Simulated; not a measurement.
# TiC: the cost of one run

Method: reference: DFT r2SCAN, plane waves, PAW, scalar-relativistic, no spin polarisation.

1 further run of the same task is left out (it didn't finish).

## (1) The starting structure

Symmetry: Fm-3m, No. 225, cubic system. The conventional cell has a = 4.326 Å, b = 4.326 Å, c = 4.326 Å, α = 90.00°, β = 90.00°, γ = 90.00°. Ti (site symmetry m-3m) is surrounded by 6 C at 2.16 Å. C (site symmetry m-3m) is surrounded by 6 Ti at 2.16 Å.

Structure file:

```
CELL_PARAMETERS angstrom
0.00000 2.16318 2.16318
2.16318 0.00000 2.16318
2.16318 2.16318 0.00000
ATOMIC_POSITIONS crystal
Ti 0.00000 0.00000 0.00000
C 0.50000 0.50000 0.50000
```

## (2) Reference

Input file input.yaml:

```yaml
crystal:
  lattice:
    - [0.0, 2.163185, 2.163185]
    - [2.163185, 0.0, 2.163185]
    - [2.163185, 2.163185, 0.0]
  atoms:
    - { symbol: Ti, position: [0.0, 0.0, 0.0] }
    - { symbol: C, position: [0.5, 0.5, 0.5] }
  symmetry: { tolerance: 0.0003 }
kpoints:
  mp_grid: { grid: [7, 7, 7], shift: [0, 0, 0] }
magnetization:
  spin_polarized: false
scf:
  occupations: { method: fermi_dirac }
hamiltonian:
  pseudopotentials: { kind: paw }
  xc: r2scan
basis:
  ecutwfc: 500
output:
  forces: true
  stress: true
  eigenvalues: true
  write_density: true
  write_potential: true
  elf: true
  volumetric_format: npy
```

Run with:

```bash
$ dft run input.yaml --threads 1 --pin off --max-ram 2560MiB --backend cpu --events-out ev --progress --plain --runs-dir out
```

**Question.** How long does this run take on 1 thread of an Arm CPU, shared host, and how much memory does it need?

About 1.8 s, with a peak of 0.33 GiB.
